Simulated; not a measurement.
# PtSe2 (CdCl2 (3R octahedral) bulk): from bands to localised orbitals

Aim: build maximally localised Wannier functions for PtSe2 (CdCl2 (3R octahedral) bulk) from several sets of trial orbitals, and check spreads and centres, and how well the models interpolate the bands. The runs, in order: PBE, anion s p, 6×6×6; PBE, anion s p, 4×4×4; PBE, anion s p, 8×8×8; PBE, anion p, 6×6×6; PBE, metal d and anion p, 6×6×6; PBE, metal d and anion p, disentangled, 6×6×6; PBE, metal d, 6×6×6; r2SCAN, anion s p, 6×6×6; r2SCAN, anion p, 6×6×6 (level, trial orbitals, Wannier mesh).

Program: an electronic-structure code. Level of theory: plane waves, PAW. These are calculated values, not measurements.

3 further runs of the same task are left out: 3 that didn't finish. Runs told in other sessions of the task aren't counted.

## Step 1: The starting structure

The structure is trigonal, space group R-3m (No. 166). Conventional cell: a = 3.691 Å, b = 3.691 Å, c = 17.282 Å, α = 90.00°, β = 90.00°, γ = 120.00°. Around Pt (site symmetry -3m) lie 6 Se at 2.51 Å. Se (site symmetry 3m) has 3 Pt at 2.51 Å in its first shell of neighbours.

Coordinates:

```cif
data_structure
_symmetry_space_group_name_H-M 'R-3m:H'
_symmetry_Int_Tables_number 166
_cell_length_a 3.6914
_cell_length_b 3.6914
_cell_length_c 17.2821
_cell_angle_alpha 90.000
_cell_angle_beta 90.000
_cell_angle_gamma 120.000
_cell_volume 203.94
loop_
_atom_site_label
_atom_site_type_symbol
_atom_site_symmetry_multiplicity
_atom_site_Wyckoff_symbol
_atom_site_fract_x
_atom_site_fract_y
_atom_site_fract_z
_atom_site_occupancy
Pt1 Pt 3 a 0.00000 0.00000 0.00000 1
Se1 Se 6 c 0.33333 0.66667 0.92345 1
```

The cell was relaxed beforehand with r2SCAN+rVV10; those runs aren't shown. No run includes spin-orbit coupling, which matters for Pt.

## Step 2: PBE, anion s p, 6×6×6

Contents of input.yaml:

```yaml
crystal:
  lattice:
    - [1.845701693, 1.0656163692, 5.7607123441]
    - [-1.845701693, 1.0656163692, 5.7607123441]
    - [0.0, -2.1312327387, 5.760712344]
  atoms:
    - { symbol: Pt, position: [0.0, 0.0, 0.0] }
    - { symbol: Se, position: [0.2567812156, 0.2567812156, 0.2567812156] }
    - { symbol: Se, position: [0.7432187844, 0.7432187844, 0.7432187844] }
kpoints:
  mp_grid: { grid: [6, 6, 6] }
  band_path:
    path:
      - [[0.0, 0.0, 0.0], [0.5, 0.5, 0.5], [0.8105216082999, 0.1894783917001, 0.5]]
      - [[0.5, -0.1894783917001, 0.1894783917001], [0.5, 1.193090730294e-16, 2.176875297441e-16], [0.0, 0.0, 0.0], [0.34473919585, -0.34473919585, 1.490052709759e-17]]
      - [[0.65526080415, 3.364656215669e-17, 0.34473919585], [0.5, -6.633705555787e-17, 0.5], [0.0, 0.0, 0.0]]
    npoints: 10
hamiltonian:
  xc: pbe
scf:
  occupations: { method: fixed }
  n_extra_bands: 6
output:
  forces: false
  stress: false
  eigenvalues: true
  wannier:
    kmesh: [6, 6, 6]
    projections: [{ species: Se, l: s, shell: 4 }, { species: Se, l: p, shell: 4 }]
    minimise: true
    write_hr: true
    conv_tol: 1.0e-08
    max_iter: 3000
```

On the command line:

```bash
$ dft run input.yaml --threads 4 --pin off --max-ram 3686MiB --backend cpu --events-out ev --progress --plain --runs-dir out
```

Output (excerpt; [...] marks lines left out):

```text
Warning: RAYON_NUM_THREADS=4 ignored (pool sized by the plan → 4); use --threads N
[...]
scf.n_extra_bands = 6 over 25 filled bands (N_el = 50.0): the run solves 31 bands
[...]
Pseudopotentials: kind: paw
Pseudopotential: Pt, paw, valence charge 18, recommended cutoff 420 eV (normal), Pt.paw
Pseudopotential: Se, paw, valence charge 16, recommended cutoff 420 eV (normal), Se.paw
Functional definition: PBE
[...]
Crystal: 3 atoms, lattice volume = 67.981 Å³
Basis set: ecut = 420 eV, 1321 PW (Γ), FFT grids on a1−a3, a2−a3, a3
Bands: 31, of which v1, the nominal top of the filled ones, is band 25 counted from 1 (24 counted from 0)
Symmetry: 12 space group operations
Space group: R-3m (ITA 166), of the structure as read, at distance tolerance 4.1e-5 Å
k-points: 32 of 216
[...]
NSCF: frozen V_eff on 35 k-points
the Wannier pass solved 35 of the 216 points of its mesh, and has the states at the others by symmetry: states obtained by the crystal's operations at points that were solved too leave a residual of 3.72e-13 eV (read by the count's bands and the next), within 8.33e-6 eV
SCF converged after 7 iterations
Free energy (F): -23462.309787 eV
[...]
E sigma→0 (E₀):  -23462.309787 eV
Fermi energy:    10.954832 eV
[...]
--- Band table (eV; the first three rows and the last of 32) ---
[...]
Wannier search: line search 1 of at most 3000: gauge-dependent spread (as the search counts it) 4.3982337 Å², largest recent change 3.2e-1 Å² and fall left 1.4e-3 Å² against conv_tol 1.0e-8 Å², 0 stops escaped
WARN: <dir> a band of the set crosses the run's gap, since the projections lie in filled bands at some points and in empty ones at others. For the bands on one side, type output.wannier.disentanglement.window
```

It took 4.7 s on 4 threads of Arm Neoverse V2, shared host; peak memory 0.48 GiB.

wannier.win, as written (k points left out):

```
! dft wannier90 interface
! projections by site (counted from 0) and shell: 1 4S, 2 4S, 1 4P, 2 4P
! states of the run's bands (counted from 1): 15-16, combinations of 17-27
! their least projectability: 0.7623
num_bands = 8
num_wann  = 8
num_iter  = 2000
conv_tol = 1e-8
conv_window = 5
guiding_centres = true
write_hr = true

begin unit_cell_cart
Ang
  1.84570169300234  1.0656163691585492  5.760712344092582
  -1.84570169300234  1.0656163691585492  5.760712344092582
  0.0  -2.131232738737398  5.760712344014835
end unit_cell_cart

begin atoms_frac
Pt  0.0  0.0  0.0
Se  0.2567812156  0.2567812156  0.2567812156
Se  0.7432187844  0.7432187844  0.7432187844
end atoms_frac

mp_grid = 6 6 6
```

wannier.win names the bands that the functions span: 15-16, combinations of 17-27 (counted from 1; 25 are filled). Combinations are drawn from entangled bands, so such a model needn't follow any one band.

The head of wannier.spreads.toml:

```toml
omega_i_ang2 = 16.522165990023268
omega_d_ang2 = 0.017269110935036924
omega_od_ang2 = 2.0675694885634615
omega_total_ang2 = 18.607004589521765
least_projectability = 0.7622572015582592
b_vectors_match_mmn = true
n_iter = 32
converged = true
rejected_fitted_steps = 1
```

The functions (centres in Å, on-site energies from the top of the filled bands):

```
n       x       y       z  spread (Å²)  on-site (eV)  nearest atoms  distance (Å)
1   0.000   0.000   3.970        2.335        -4.986            Se2          0.47
2   0.000   0.000  13.312        2.335        -4.986            Se3          0.47
3  -0.478   0.276   4.728        2.323        -5.669            Se2          0.62
4   0.478   0.276   4.728        2.323        -5.669            Se2          0.62
5   0.000  -0.552   4.728        2.323        -5.669            Se2          0.62
6   0.478  -0.276  12.554        2.323        -5.669            Se3          0.62
7  -0.478  -0.276  12.554        2.323        -5.669            Se3          0.62
8   0.000   0.552  12.554        2.323        -5.669            Se3          0.62
```

The largest hoppings ⟨m, 0|H|n, R⟩, one of each Hermitian pair (signs follow the phases of the functions):

```
m  n      R  distance (Å)  t (eV)
4  5  0 0 0          0.96   2.663
3  4  0 0 0          0.96  -2.663
6  8  0 0 0          0.96   2.663
6  7  0 0 0          0.96  -2.663
7  8  0 0 0          0.96   2.663
3  5  0 0 0          0.96   2.663
1  4  0 0 0          0.94  -2.523
2  7  0 0 0          0.94   2.523
```

Interpolated bands at the corners of the path, eV from the top of the filled bands:

```
point      e1      e2     e3     e4     e5     e6     e7     e8
    Γ  -14.87  -12.77  -6.30  -0.76  -0.76  -0.55  -0.55  -0.02
    T  -14.67  -13.18  -4.69  -2.30  -0.74  -0.74  -0.57  -0.57
  H_2  -13.08  -13.07  -6.07  -4.93  -4.58  -3.13  -1.68  -1.39
  H_0  -13.08  -13.07  -6.07  -4.93  -4.58  -3.13  -1.68  -1.39
    L  -13.34  -13.02  -6.71  -4.34  -2.75  -2.48  -2.34  -0.95
    Γ  -14.87  -12.77  -6.30  -0.76  -0.76  -0.55  -0.55  -0.02
  S_0  -13.07  -13.06  -6.06  -4.97  -4.64  -3.10  -1.70  -1.64
  S_2  -13.07  -13.06  -6.06  -4.97  -4.64  -3.10  -1.70  -1.64
    F  -13.24  -13.11  -6.97  -4.82  -2.58  -1.79  -0.25   0.75
    Γ  -14.87  -12.77  -6.30  -0.76  -0.76  -0.55  -0.55  -0.02
```

Along the path each interpolated band stays within 0.01, 0.01, 0.99, 0.60, 0.60, 0.67, 1.54, 1.89 eV of the nearest computed level, from the lowest band up.

Misses of an eV or more mean that the model does not follow those bands.

## Step 3: PBE, anion s p, 4×4×4

input.yaml: that of step 2 with these lines changed.

```diff
@@ -27,3 +27,3 @@
   wannier:
-    kmesh: [6, 6, 6]
+    kmesh: [4, 4, 4]
     projections: [{ species: Se, l: s, shell: 4 }, { species: Se, l: p, shell: 4 }]
```

On the command line:

```bash
$ dft run input.yaml --threads 4 --pin off --max-ram 3686MiB --backend cpu --events-out ev --progress --plain --runs-dir out
```

Output (excerpt; [...] marks lines left out):

```text
Warning: RAYON_NUM_THREADS=4 ignored (pool sized by the plan → 4); use --threads N
[...]
scf.n_extra_bands = 6 over 25 filled bands (N_el = 50.0): the run solves 31 bands
[...]
[... 4 set-up lines as earlier in the session ...]
[...]
Crystal: 3 atoms, lattice volume = 67.981 Å³
Basis set: ecut = 420 eV, 1321 PW (Γ), FFT grids on a1−a3, a2−a3, a3
[...]
SCF converged after 7 iterations
Free energy (F): -23462.309787 eV
[...]
E sigma→0 (E₀):  -23462.309787 eV
Fermi energy:    10.954832 eV
[...]
--- Band table (eV; the first three rows and the last of 32) ---
[...]
Wannier search: line search 1 of at most 3000: gauge-dependent spread (as the search counts it) 4.1538594 Å², largest recent change 2.4e-1 Å² and fall left 1.8e-3 Å² against conv_tol 1.0e-8 Å², 0 stops escaped
WARN: <dir> a band of the set crosses the run's gap, since the projections lie in filled bands at some points and in empty ones at others. For the bands on one side, type output.wannier.disentanglement.window
```

Run time: 2.8 s. Hardware: 4 threads of Arm Neoverse V2, shared host; peak memory 0.38 GiB.

wannier.win names the bands that the functions span: 15-16, combinations of 17-27 (counted from 1; 25 are filled). Combinations are drawn from entangled bands, so such a model needn't follow any one band.

The head of wannier.spreads.toml:

```toml
omega_i_ang2 = 13.320413519955764
omega_d_ang2 = 0.01715282828043619
omega_od_ang2 = 2.060127344505518
omega_total_ang2 = 15.397693692741719
least_projectability = 0.7653661642305299
b_vectors_match_mmn = true
n_iter = 37
converged = true
rejected_fitted_steps = 2
```

The functions (centres in Å, on-site energies from the top of the filled bands):

```
n       x       y       z  spread (Å²)  on-site (eV)  nearest atoms  distance (Å)
1  -0.473   0.273   4.726        1.860        -5.669            Se2          0.62
2  -0.473  -0.273  12.556        1.860        -5.669            Se3          0.62
3   0.000   0.000   3.972        2.120        -4.942            Se2          0.47
4   0.473   0.273   4.726        1.860        -5.669            Se2          0.62
5   0.000  -0.547   4.726        1.860        -5.669            Se2          0.62
6   0.000   0.000  13.310        2.120        -4.942            Se3          0.47
7   0.473  -0.273  12.556        1.860        -5.669            Se3          0.62
8   0.000   0.547  12.556        1.860        -5.669            Se3          0.62
```

Along the path each interpolated band stays within 0.02, 0.03, 0.72, 0.62, 0.67, 0.65, 1.54, 1.78 eV of the nearest computed level, from the lowest band up.

Misses of an eV or more mean that the model does not follow those bands.

## Step 4: PBE, anion s p, 8×8×8

input.yaml: that of step 3 with these lines changed.

```diff
@@ -27,3 +27,3 @@
   wannier:
-    kmesh: [4, 4, 4]
+    kmesh: [8, 8, 8]
     projections: [{ species: Se, l: s, shell: 4 }, { species: Se, l: p, shell: 4 }]
```

On the command line:

```bash
$ dft run input.yaml --threads 4 --pin off --max-ram 3686MiB --backend cpu --events-out ev --progress --plain --runs-dir out
```

Output (excerpt; [...] marks lines left out):

```text
Warning: RAYON_NUM_THREADS=4 ignored (pool sized by the plan → 4); use --threads N
[...]
scf.n_extra_bands = 6 over 25 filled bands (N_el = 50.0): the run solves 31 bands
[...]
[... 4 set-up lines as earlier in the session ...]
[...]
Crystal: 3 atoms, lattice volume = 67.981 Å³
Basis set: ecut = 420 eV, 1321 PW (Γ), FFT grids on a1−a3, a2−a3, a3
[...]
SCF converged after 7 iterations
Free energy (F): -23462.309787 eV
[...]
E sigma→0 (E₀):  -23462.309787 eV
Fermi energy:    10.954832 eV
[...]
--- Band table (eV; the first three rows and the last of 32) ---
[...]
Wannier search: line search 1 of at most 3000: gauge-dependent spread (as the search counts it) 4.4926120 Å², largest recent change 3.7e-1 Å² and fall left 1.0e-3 Å² against conv_tol 1.0e-8 Å², 0 stops escaped
WARN: <dir> a band of the set crosses the run's gap, since the projections lie in filled bands at some points and in empty ones at others. For the bands on one side, type output.wannier.disentanglement.window
```

Wall time 8 s (4 threads of Arm Neoverse V2, shared host); peak memory 0.75 GiB.

wannier.win names the bands that the functions span: 15-16, combinations of 17-27 (counted from 1; 25 are filled). Combinations are drawn from entangled bands, so such a model needn't follow any one band.

The head of wannier.spreads.toml:

```toml
omega_i_ang2 = 19.23361331290323
omega_d_ang2 = 0.016348186051906296
omega_od_ang2 = 2.0377063298054807
omega_total_ang2 = 21.28766782876062
least_projectability = 0.7653661642194274
b_vectors_match_mmn = true
n_iter = 32
converged = true
rejected_fitted_steps = 0
```

The functions (centres in Å, on-site energies from the top of the filled bands):

```
n       x       y       z  spread (Å²)  on-site (eV)  nearest atoms  distance (Å)
1   0.000   0.000   3.968        2.609        -4.965            Se2          0.47
2   0.000   0.000  13.314        2.609        -4.965            Se3          0.47
3  -0.482   0.278   4.734        2.678        -5.684            Se2          0.63
4   0.482   0.278   4.734        2.678        -5.684            Se2          0.63
5   0.000  -0.557   4.734        2.678        -5.684            Se2          0.63
6   0.482  -0.278  12.548        2.678        -5.684            Se3          0.63
7  -0.482  -0.278  12.548        2.678        -5.684            Se3          0.63
8   0.000   0.557  12.548        2.678        -5.684            Se3          0.63
```

Along the path each interpolated band stays within 0.01, 0.01, 0.92, 0.62, 0.72, 0.69, 1.57, 1.93 eV of the nearest computed level, from the lowest band up.

Misses of an eV or more mean that the model does not follow those bands.

[end of part 1 of 4]
